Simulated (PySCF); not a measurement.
# SbH2Cl (SMILES [Cl][SbH2]) at M06-2X/STO-6G

What is the vertical ionisation energy of SbH2Cl at M06-2X/STO-6G? Input form: a Python script.

Program for the calculation: PySCF 2.14.0.

7 further runs of the same task are left out: 7 set aside as unsound or not needed.

## 1. The molecule

SbH2Cl: 4 atoms, total charge 0, spin state singlet. As SMILES, `[Cl][SbH2]`. The coordinates come from a PBE0-D4/def2-TZVP relaxation.

Bond lengths: Cl1–Sb2 2.356 Å, Sb2–H3 1.712 Å, Sb2–H4 1.713 Å. Angles: Cl1–Sb2–H3 94.4°, Cl1–Sb2–H4 94.4°, H3–Sb2–H4 90.3°.

## 2. The energy at M06-2X/STO-6G

Contents of start.xyz:

```xyz
4

Cl    -1.784500     0.288700    -0.631500
Sb     0.502100    -0.275300    -0.577600
H      0.379700    -1.183700     0.868900
H      0.958300     1.110000     0.319900
```

Contents of input.py:

```python
# [Cl][SbH2]
from pyscf import gto, dft

mol = gto.M(
    atom='start.xyz',
    verbose=3,
    basis='sto-6g',
    max_memory=1860,
    spin=0,
)

mf = dft.RKS(mol, xc='m06-2x')
mf.grids.level = 5
mf.conv_tol = 1e-10
mf.kernel()
if not mf.converged:
    mf = mf.newton().run(mf.mo_coeff, mf.mo_occ)

e_final = mf.e_tot
print('Final energy', e_final)
```

The run is started by

```sh
$ OMP_NUM_THREADS=1 python input.py
```

Output:

```text
converged SCF energy = -6745.93249567803
Final energy -6745.932495678034
```

Wall time 11 s (1 thread of Arm Neoverse V1, shared host); peak memory 0.28 GiB.

## 3. The doublet cation

Contents of input.py:

```python
from pyscf import gto, dft

system = gto.M(
    atom='Cl -1.784500 0.288700 -0.631500; Sb 0.502100 -0.275300 -0.577600; H 0.379700 -1.183700 0.868900; H 0.958300 1.110000 0.319900',
    charge=1,
    spin=1,
    max_memory=1860,
    basis='sto-6g',
    verbose=3,
)

ks = dft.UKS(system)
ks.xc = 'm06-2x'
ks.conv_tol = 1e-10
ks.grids.level = 5
ks.kernel()
if not ks.converged:
    ks = ks.newton().run(ks.mo_coeff, ks.mo_occ)

e_final = ks.e_tot
print(f'total energy: {e_final:.8f} hartree')
```

The run is started by

```sh
$ OMP_NUM_THREADS=1 python input.py
```

Output:

```text
WARN: HOMO -0.532692899530635 >= LUMO -0.532692899530616

converged SCF energy = -6745.63569387271  <S^2> = 0.7545117  2S+1 = 2.0045066
total energy: -6745.63569387 hartree
```

It took 17 s on 1 thread of Arm Neoverse V1, shared host; peak memory 0.3 GiB.

## 4. Results

At M06-2X/STO-6G:

| quantity | value |
| --- | --- |
| singlet SbH2Cl: total energy | -6745.93250 Eh |
| singlet SbH2Cl: dipole moment | 2.64 D |
| singlet SbH2Cl: HOMO energy | -6.13 eV |
| singlet SbH2Cl: LUMO energy | 2.17 eV |
| singlet SbH2Cl: HOMO–LUMO gap | 8.30 eV |
| doublet cation: total energy | -6745.63569 Eh |
| doublet cation: HOMO energy (highest over α and β) | -14.64 eV |
| doublet cation: LUMO energy (lowest over α and β) | -9.62 eV |
| doublet cation: ⟨S²⟩ | 0.755 |
| vertical ionisation energy (to the doublet cation) | 8.076 eV |

**Reading.** The vertical ionisation energy comes to 8.08 eV (186 kcal/mol). The negative HOMO energy of the first species, 6.13 eV, lies 1.94 eV below that difference. In a minimal basis such a difference can be off by several eV, whatever the method. Relativity is left out (singlet SbH2Cl) although the molecule holds a heavy atom. Relativity is left out (doublet cation) although the molecule holds a heavy atom.
